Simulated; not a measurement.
# AlSi3Ru16O9 interface cell: relaxing the atoms and single point

The task, for AlSi3Ru16O9 interface cell: 2 runs in a chain (relaxing the atoms and single point).

Method: DFT PBE+D3(BJ), scalar-relativistic, plane waves, PAW.

### Step 1. Starting point

Symmetry: P3m1, No. 156, trigonal system. Conventional cell: a = 5.420 Å, b = 5.420 Å, c = 31.000 Å, α = 90.00°, β = 90.00°, γ = 120.00°. Ru (site symmetry 3m) has 9 Ru at 2.65 to 2.71 Å as nearest neighbours. Ru (site symmetry m) has 1 O at 1.97 Å as nearest neighbours. Ru (site symmetry m) is surrounded by 12 Ru at 2.65 to 2.71 Å. Ru (site symmetry 3m) is surrounded by 12 Ru at 2.65 to 2.71 Å. Ru (site symmetry m) has 9 Ru at 2.65 to 2.71 Å as nearest neighbours. Only part of the 17 independent sites is listed.

Structure file:

```cif
data_structure
_symmetry_space_group_name_H-M 'P 1'
_symmetry_Int_Tables_number 1
_cell_length_a 5.4200
_cell_length_b 5.4200
_cell_length_c 31.0000
_cell_angle_alpha 90.000
_cell_angle_beta 90.000
_cell_angle_gamma 120.000
_cell_volume 788.66
loop_
_atom_site_label
_atom_site_type_symbol
_atom_site_fract_x
_atom_site_fract_y
_atom_site_fract_z
_atom_site_occupancy
Ru1 Ru 0.00000 0.00000 0.27196 1
Ru2 Ru 0.00000 0.50000 0.27196 1
Ru3 Ru 0.50000 0.00000 0.27196 1
Ru4 Ru 0.50000 0.50000 0.27196 1
Ru5 Ru 0.16667 0.33333 0.20281 1
Ru6 Ru 0.16667 0.83333 0.20281 1
Ru7 Ru 0.66667 0.33333 0.20281 1
Ru8 Ru 0.66667 0.83333 0.20281 1
Ru9 Ru 0.00000 0.00000 0.13366 1
Ru10 Ru 0.00000 0.50000 0.13366 1
Ru11 Ru 0.50000 0.00000 0.13366 1
Ru12 Ru 0.50000 0.50000 0.13366 1
Ru13 Ru 0.16667 0.33333 0.06452 1
Ru14 Ru 0.16667 0.83333 0.06452 1
Ru15 Ru 0.66667 0.33333 0.06452 1
Ru16 Ru 0.66667 0.83333 0.06452 1
O1 O 0.66667 0.33333 0.31067 1
Si1 Si 0.33333 0.66667 0.51454 1
Al1 Al 0.33333 0.66667 0.41132 1
O2 O 0.33333 0.66667 0.46293 1
Si2 Si 0.66667 0.33333 0.51454 1
Si3 Si 0.66667 0.33333 0.41132 1
O3 O 0.66667 0.33333 0.46293 1
O4 O 0.50000 0.00000 0.53132 1
O5 O 0.50000 0.00000 0.39454 1
O6 O 0.00000 0.50000 0.53132 1
O7 O 0.00000 0.50000 0.39454 1
O8 O 0.50000 0.50000 0.53132 1
O9 O 0.50000 0.50000 0.39454 1
```

### Step 2. Relaxing the atoms: AlSi3Ru16O9 interface cell, no spin

Input file input.yaml:

```yaml
crystal:
  lattice:
    - [5.42, 0.0, 0.0]
    - [-2.71, 4.69385769, 0.0]
    - [0.0, 0.0, 31.0]
  atoms:
    - { symbol: Ru, position: [0.0, 0.0, 0.27196226] }
    - { symbol: Ru, position: [0.0, 0.5, 0.27196226] }
    - { symbol: Ru, position: [0.5, 0.0, 0.27196226] }
    - { symbol: Ru, position: [0.5, 0.5, 0.27196226] }
    - { symbol: Ru, position: [0.16666667, 0.33333333, 0.20281355] }
    - { symbol: Ru, position: [0.16666667, 0.83333333, 0.20281355] }
    - { symbol: Ru, position: [0.66666667, 0.33333333, 0.20281355] }
    - { symbol: Ru, position: [0.66666667, 0.83333333, 0.20281355] }
    - { symbol: Ru, position: [0.0, 0.0, 0.13366484] }
    - { symbol: Ru, position: [0.0, 0.5, 0.13366484] }
    - { symbol: Ru, position: [0.5, 0.0, 0.13366484] }
    - { symbol: Ru, position: [0.5, 0.5, 0.13366484] }
    - { symbol: Ru, position: [0.16666667, 0.33333333, 0.06451613] }
    - { symbol: Ru, position: [0.16666667, 0.83333333, 0.06451613] }
    - { symbol: Ru, position: [0.66666667, 0.33333333, 0.06451613] }
    - { symbol: Ru, position: [0.66666667, 0.83333333, 0.06451613] }
    - { symbol: O, position: [0.66666667, 0.33333333, 0.31067194] }
    - { symbol: Si, position: [0.33333333, 0.66666667, 0.5145429] }
    - { symbol: Al, position: [0.33333333, 0.66666667, 0.4113171] }
    - { symbol: O, position: [0.33333333, 0.66666667, 0.46293] }
    - { symbol: Si, position: [0.66666667, 0.33333333, 0.5145429] }
    - { symbol: Si, position: [0.66666667, 0.33333333, 0.4113171] }
    - { symbol: O, position: [0.66666667, 0.33333333, 0.46293] }
    - { symbol: O, position: [0.5, 0.0, 0.5313171] }
    - { symbol: O, position: [0.5, 0.0, 0.3945429] }
    - { symbol: O, position: [0.0, 0.5, 0.5313171] }
    - { symbol: O, position: [0.0, 0.5, 0.3945429] }
    - { symbol: O, position: [0.5, 0.5, 0.5313171] }
    - { symbol: O, position: [0.5, 0.5, 0.3945429] }
  periodic: [true, true, false]
scf:
  occupations: { method: gaussian, width: 0.1 }
output:
  forces: true
  stress: false
  eigenvalues: true
  write_density: true
  write_potential: true
  elf: true
  volumetric_format: npy
kpoints:
  mp_grid: { grid: [4, 4, 1] }
hamiltonian:
  xc: pbe
  dispersion: d3bj
relax:
  f_tol: 0.04
  max_steps: 60
```

Run with:

```console
> dft run input.yaml --threads 8 --pin off --max-ram 32768MiB --backend cpu --events-out ev --progress --plain --runs-dir out
```

The log of the run:

```text
Warning: crystal.periodic: the lattice vector that does not repeat stood 0.000° off the slab's normal, 31.000 Å along it as the deck builds it. The run solves the slab on a vector along the normal, 52.742 Å long, with every atom where it was (on the deck's vector they left 16.53 Å outside them, and the widest stretch free of ions among them is 2.60 Å). A fractional position that the run reports is one of the run's cell, which starts as this one, and not of the deck's: it goes into a deck with that cell's vectors. The slab on that cell runs as it stands in a deck that lists each atom with its symbol and moment, types crystal.periodic and leaves out crystal.checkpoint, crystal.saddle_side, crystal.structure_sha256, crystal.space_group, crystal.setting, crystal.reduce_to_primitive, crystal.supercell, crystal.defects and each atom's wyckoff. Where those keys changed the vectors of the plane, lay the indices of each lattice_plane and lattice_line anew on these rows. Along the normal they count this vector already. An outside_sphere can name other atoms there (type this run's as sites). In the order of the run's atom list the slab is: crystal.lattice: [[5.42, 0.0, 0.0], [-2.71, 4.69385769, 0.0], [0.0, -0.0, 52.74166014]]; position: [0.0, 0.0, 0.15985143504434254]; position: [0.0, 0.5, 0.15985143504434254]; position: [0.5, 0.0, 0.15985143504434254]; position: [0.5, 0.5, 0.15985143504434254]; position: [0.16666667000000002, 0.33333333000000004, 0.1192078526407948]; position: [0.16666667000000002, 0.8333333300000001, 0.1192078526407948]; position: [0.6666666700000001, 0.33333333000000004, 0.1192078526407948]; position: [0.6666666700000001, 0.8333333300000001, 0.1192078526407948]; position: [0.0, 0.0, 0.07856427023724703]; position: [0.0, 0.5, 0.07856427023724703]; position: [0.5, 0.0, 0.07856427023724703]; position: [0.5, 0.5, 0.07856427023724703]; position: [0.16666667000000002, 0.33333333000000004, 0.03792068783369928]; position: [0.16666667000000002, 0.8333333300000001, 0.03792068783369928]; position: [0.6666666700000001, 0.33333333000000004, 0.03792068783369928]; position: [0.6666666700000001, 0.8333333300000001, 0.03792068783369928]; position: [0.6666666700000001, 0.33333333000000004, 0.1826038489201034]; position: [0.33333333, 0.66666667, 0.30243321612667007]; position: [0.33333333, 0.66666667, 0.24176012029491645]; position: [0.33333333, 0.66666667, 0.27209666821079326]; position: [0.6666666700000001, 0.33333333000000004, 0.30243321612667007]; position: [0.6666666700000001, 0.33333333000000004, 0.24176012029491645]; position: [0.6666666700000001, 0.33333333000000004, 0.27209666821079326]; position: [0.5, 0.0, 0.31229259860760994]; position: [0.5, 0.0, 0.2319007378139766]; position: [0.0, 0.5, 0.31229259860760994]; position: [0.0, 0.5, 0.2319007378139766]; position: [0.5, 0.5, 0.31229259860760994]; position: [0.5, 0.5, 0.2319007378139766];
Warning: RAYON_NUM_THREADS=8 ignored (pool sized by the plan → 8); use --threads N
[... 96 lines left out ...]
  atom   3  Ru     0.00000000    -0.00379170    -0.00174300
  atom   4  Ru    -0.00328371     0.00189585    -0.00174300
  atom   5  Ru    -0.00000000     0.00113470    -0.01982237
  atom   6  Ru     0.00098267    -0.00056735    -0.01982237
  atom   7  Ru     0.00000000    -0.00000000     0.02689233
  atom   8  Ru    -0.00098267    -0.00056735    -0.01982237
  atom   9  Ru    -0.00000000     0.00000000    -0.01706910
  atom  10  Ru     0.00712157     0.00411164    -0.00263942
  atom  11  Ru    -0.00000000    -0.00822328    -0.00263942
  atom  12  Ru    -0.00712157     0.00411164    -0.00263942
  atom  13  Ru     0.00000000     0.00817410     0.00808112
  atom  14  Ru     0.00707898    -0.00408705     0.00808112
  atom  15  Ru     0.00000000    -0.00000000     0.01842281
  atom  16  Ru    -0.00707898    -0.00408705     0.00808112
  atom  17  O     -0.00000000     0.00000000    -0.00170684
  atom  18  Si    -0.00000000     0.00000000     0.00992359
  atom  19  Al    -0.00000000     0.00000000    -0.00363994
  atom  20  O     -0.00000000     0.00000000     0.00332734
  atom  21  Si     0.00000000    -0.00000000    -0.00423039
  atom  22  Si     0.00000000    -0.00000000     0.00482029
  atom  23  O      0.00000000    -0.00000000     0.00133833
  atom  24  O      0.00000000     0.00060194    -0.00146884
  atom  25  O     -0.00000000     0.00163824    -0.00169070
  atom  26  O     -0.00052129    -0.00030097    -0.00146884
  atom  27  O     -0.00141876    -0.00081912    -0.00169070
  atom  28  O      0.00052129    -0.00030097    -0.00146884
  atom  29  O      0.00141876    -0.00081912    -0.00169070
  max |Σ_I F_I| component: 2.06e-4 eV/Å
--- Band table (eV) ---
[... 4 lines left out ...]
  ° read free of the cell's end (the report's vacuum.weakly_bound_levels)
--- Relaxed structure (11 steps of the walk, 11 accepted, 0 SCFs on fresh bases) ---
  F+E_penalty+E_count = -101623.92304701 eV   max|allowed force component| = 2.690e-2 eV/Å
  cell:  # Å, volume = 1341.7852 Å³
    - [5.420000000859295, 0.0, 0.0]
    - [-2.7100000004296474, 4.693857689255829, 0.0]
    - [0.0, 0.0, 52.74166014]
  atoms:
    - { symbol: Ru, position: [-2.0868065738242423e-18, 5.475909386013316e-17, 0.1663494477114804] }
    - { symbol: Ru, position: [0.026021932429408784, 0.5130109662147044, 0.16765730035788645] }
    - { symbol: Ru, position: [0.4869890337852956, -0.026021932429408767, 0.16765730035788645] }
    - { symbol: Ru, position: [0.48698903378529557, 0.5130109662147044, 0.16765730035788645] }
    - { symbol: Ru, position: [0.16731505867132626, 0.3346301173426526, 0.12803220797480772] }
    - { symbol: Ru, position: [0.16731505867132637, 0.832684941328674, 0.12803220797480772] }
    - { symbol: Ru, position: [0.6666666666666667, 0.33333333333333337, 0.1271482212570492] }
    - { symbol: Ru, position: [0.6653698826573474, 0.832684941328674, 0.12803220797480772] }
    - { symbol: Ru, position: [-2.0868065738242423e-18, 5.475909386013316e-17, 0.0861406179819933] }
    - { symbol: Ru, position: [-0.00013400190336379514, 0.4999329990483183, 0.08699144735403908] }
    - { symbol: Ru, position: [0.500067000951682, 0.00013400190336388353, 0.08699144735403908] }
    - { symbol: Ru, position: [0.500067000951682, 0.4999329990483183, 0.08699144735403908] }
    - { symbol: Ru, position: [0.1680084531335637, 0.33601690626712744, 0.047829546942505935] }
    - { symbol: Ru, position: [0.1680084531335637, 0.8319915468664365, 0.047829546942505935] }
    - { symbol: Ru, position: [0.6666666666666667, 0.33333333333333337, 0.047653385955341486] }
    - { symbol: Ru, position: [0.6639830937328727, 0.8319915468664365, 0.047829546942505935] }
    - { symbol: O, position: [0.6666666666666667, 0.33333333333333337, 0.18429712610002005] }
    - { symbol: Si, position: [0.33333333333333337, 0.6666666666666667, 0.29272009465148985] }
    - { symbol: Al, position: [0.33333333333333337, 0.6666666666666667, 0.23100062812792832] }
    - { symbol: O, position: [0.33333333333333337, 0.6666666666666667, 0.2626185169566903] }
    - { symbol: Si, position: [0.6666666666666667, 0.33333333333333337, 0.2916207451285987] }
    - { symbol: Si, position: [0.6666666666666667, 0.33333333333333337, 0.2290937873974813] }
    - { symbol: O, position: [0.6666666666666667, 0.33333333333333337, 0.26002429824447004] }
    - { symbol: O, position: [0.5014790746143697, 0.002958149228739459, 0.30200786651860057] }
    - { symbol: O, position: [0.5030737293744735, 0.006147458748947053, 0.21790629117263163] }
    - { symbol: O, position: [-0.0029581492287392708, 0.49852092538563064, 0.30200786651860057] }
    - { symbol: O, position: [-0.006147458748947038, 0.4969262706255267, 0.21790629117263163] }
    - { symbol: O, position: [0.5014790746143698, 0.49852092538563064, 0.30200786651860057] }
    - { symbol: O, position: [0.5030737293744736, 0.4969262706255267, 0.21790629117263163] }
```

Wall time 7.1 min (8 threads of Intel Xeon Platinum 8259CL at 2.50GHz (Skylake/Cascade Lake), shared host); peak memory 4.1 GiB.

The steps of the relaxation:

```
step  E - E(step 1) (eV/cell)  largest force component (eV/Å)
   1                   0.0000                          4.3854
   2                  -0.9431                          2.2975
   3                  -1.4090                          0.6552
   4                  -1.5644                          0.8895
   5                  -1.6773                          1.0114
   6                  -1.7299                          0.5348
   7                  -1.7482                          0.1029
   8                  -1.7501                          0.0651
   9                  -1.7511                          0.1143
  10                  -1.7521                          0.0481
  11                  -1.7527                          0.0269
```

Step 1 is the start.

Along c the cell is not periodic, so the sheet has no images above or below.

Density in a lattice plane of the grid's cell (edges 5.42 and 52.74 Å, at 0.333 of the third edge), which holds Ru and O and Si.

Ten even steps from '0' (0.00 e/Å³) to '9' (9.81 e/Å³):
```
000000
000000
000000
000000
000000
000000
000000
000000
000000
000000
000000
000000
000000
000000
000020
000000
000000
000000
191191
000000
```
Columns run along the first of these edges and rows up along the second, over one cell in 6 and 20 even steps from the bottom left corner. Atoms in the plane (fractional): Ru at (0.17, 0.13), Ru at (0.67, 0.13), Ru at (0.17, 0.05), Ru at (0.67, 0.05), O at (0.67, 0.18), Si at (0.67, 0.29), Si at (0.67, 0.23), O at (0.67, 0.26).

ELF in the same plane.

Values, 12 rows by 6 columns:
```
0.00 0.00 0.00 0.00 0.00 0.00
0.00 0.00 0.00 0.00 0.00 0.00
0.00 0.00 0.00 0.00 0.00 0.00
0.00 0.00 0.00 0.00 0.00 0.00
0.00 0.00 0.00 0.00 0.00 0.00
0.00 0.00 0.00 0.00 0.00 0.00
0.00 0.00 0.00 0.00 0.00 0.00
0.09 0.00 0.08 0.03 0.00 0.03
0.01 0.07 0.02 0.53 0.81 0.53
0.35 0.31 0.34 0.20 0.39 0.19
0.34 0.28 0.33 0.35 0.28 0.33
0.05 0.03 0.05 0.05 0.03 0.05
```
Columns run along the first of these edges and rows up along the second, over one cell in 6 and 12 even steps from the bottom left corner. Atoms in the plane (fractional): Ru at (0.17, 0.13), Ru at (0.67, 0.13), Ru at (0.17, 0.05), Ru at (0.67, 0.05), O at (0.67, 0.18), Si at (0.67, 0.29), Si at (0.67, 0.23), O at (0.67, 0.26).

Both are smooth fields of the valence electrons: close to the nuclei they are not physical.

Outside the cores ELF peaks at 0.87 in the shell around O, 0.7 Å from O; 0.87 on the O–Al line, 0.6 Å from O; 0.87 beside O, off the lines to its neighbours, 0.7 Å from O.

### Step 3. Single point

It takes the final geometry of step 2.

Input file input.yaml:

```yaml
crystal:
  lattice:
    - [5.4200000009, 0.0, 0.0]
    - [-2.7100000004, 4.6938576893, 0.0]
    - [0.0, 0.0, 52.74166014]
  atoms:
    - { symbol: Ru, position: [0.0, 0.0, 0.1663494477] }
    - { symbol: Ru, position: [0.0260219324, 0.5130109662, 0.1676573004] }
    - { symbol: Ru, position: [0.4869890338, -0.0260219324, 0.1676573004] }
    - { symbol: Ru, position: [0.4869890338, 0.5130109662, 0.1676573004] }
    - { symbol: Ru, position: [0.1673150587, 0.3346301173, 0.128032208] }
    - { symbol: Ru, position: [0.1673150587, 0.8326849413, 0.128032208] }
    - { symbol: Ru, position: [0.6666666667, 0.3333333333, 0.1271482213] }
    - { symbol: Ru, position: [0.6653698827, 0.8326849413, 0.128032208] }
    - { symbol: Ru, position: [0.0, 0.0, 0.086140618] }
    - { symbol: Ru, position: [-0.0001340019, 0.499932999, 0.0869914474] }
    - { symbol: Ru, position: [0.500067001, 0.0001340019, 0.0869914474] }
    - { symbol: Ru, position: [0.500067001, 0.499932999, 0.0869914474] }
    - { symbol: Ru, position: [0.1680084531, 0.3360169063, 0.0478295469] }
    - { symbol: Ru, position: [0.1680084531, 0.8319915469, 0.0478295469] }
    - { symbol: Ru, position: [0.6666666667, 0.3333333333, 0.047653386] }
    - { symbol: Ru, position: [0.6639830937, 0.8319915469, 0.0478295469] }
    - { symbol: O, position: [0.6666666667, 0.3333333333, 0.1842971261] }
    - { symbol: Si, position: [0.3333333333, 0.6666666667, 0.2927200947] }
    - { symbol: Al, position: [0.3333333333, 0.6666666667, 0.2310006281] }
    - { symbol: O, position: [0.3333333333, 0.6666666667, 0.262618517] }
    - { symbol: Si, position: [0.6666666667, 0.3333333333, 0.2916207451] }
    - { symbol: Si, position: [0.6666666667, 0.3333333333, 0.2290937874] }
    - { symbol: O, position: [0.6666666667, 0.3333333333, 0.2600242982] }
    - { symbol: O, position: [0.5014790746, 0.0029581492, 0.3020078665] }
    - { symbol: O, position: [0.5030737294, 0.0061474587, 0.2179062912] }
    - { symbol: O, position: [-0.0029581492, 0.4985209254, 0.3020078665] }
    - { symbol: O, position: [-0.0061474587, 0.4969262706, 0.2179062912] }
    - { symbol: O, position: [0.5014790746, 0.4985209254, 0.3020078665] }
    - { symbol: O, position: [0.5030737294, 0.4969262706, 0.2179062912] }
  periodic: [true, true, false]
scf:
  occupations: { method: gaussian, width: 0.1 }
output:
  forces: true
  stress: false
  eigenvalues: true
  core_levels: { shells: { O: "1s" }, counted_from: fermi_level }
kpoints:
  mp_grid: { grid: [4, 4, 1] }
hamiltonian:
  xc: pbe
  dispersion: d3bj
```

Run with:

```console
> dft run input.yaml --threads 8 --pin off --max-ram 32768MiB --backend cpu --events-out ev --progress --plain --runs-dir out
```

The log of the run, cut to the lines that bear on the results:

```text
Warning: RAYON_NUM_THREADS=8 ignored (pool sized by the plan → 8); use --threads N
[...]
Pseudopotentials: kind: paw
Pseudopotential: Ru, paw, valence charge 16, recommended cutoff 420 eV (normal), Ru.paw
Pseudopotential: O, paw, valence charge 6, recommended cutoff 420 eV (normal), O.paw
Pseudopotential: Si, paw, valence charge 4, recommended cutoff 420 eV (normal), Si.paw
Pseudopotential: Al, paw, valence charge 3, recommended cutoff 420 eV (normal), Al.paw
Functional definition: PBE
[...]
Crystal: 29 atoms, lattice volume = 1341.785 Å³
Basis set: ecut = 420 eV, 26115 PW (Γ), exchange–correlation on 80×80×720 points (8 copies of the dense FFT grid, shifted against one another)
Bands: 195, of which v1, the nominal top of the filled ones, is band 163 counted from 1 (162 counted from 0)
Symmetry: 6 space group operations
[...]
--- Band table (eV) ---
[...]
  ° read free of the cell's end (the report's vacuum.weakly_bound_levels)
--- Core levels from the Fermi level (as output.core_levels.counted_from types it; a hole's nearest image at 5.4 Å) ---
  the holes have no spin: the levels are from a Fermi level or over no gap that is told, and spin could raise a moment that the run has not. Unless the cell is a magnet or has open f shells, set output.core_levels.add_spin: always
  atom         alike  shell      binding/eV   shift/eV difference/eV images/eV   SCF
  O 16             1     1s         529.628     +0.000       529.628         –    23
  O 19             1     1s         530.080     +0.452       530.080         –    33
  O 22             1     1s         530.777     +1.149       530.777         –    33
  O 23             3     1s         531.736     +2.108       531.736         –    44
  O 24             3     1s         528.793     -0.835       528.793         –    14
  the dataset of O with a 1s hole: scattering error 0.001 eV (0.001 eV in the local channel); free atom: scalar-relativistic, large and small components
```

Run time: 25 min. Hardware: 8 threads of Intel Xeon Platinum 8259CL at 2.50GHz (Skylake/Cascade Lake), shared host; peak memory 8.8 GiB.

### Step 4. Results

```
step  energy above the lowest (eV)  gap on the mesh (eV)     time
   2                         0.000                  0.00  7.1 min
   3                         0.000                  0.00   25 min
```

**Reading.** The final runs have no spin polarisation, so no magnetic state was tried and one may lie lower.
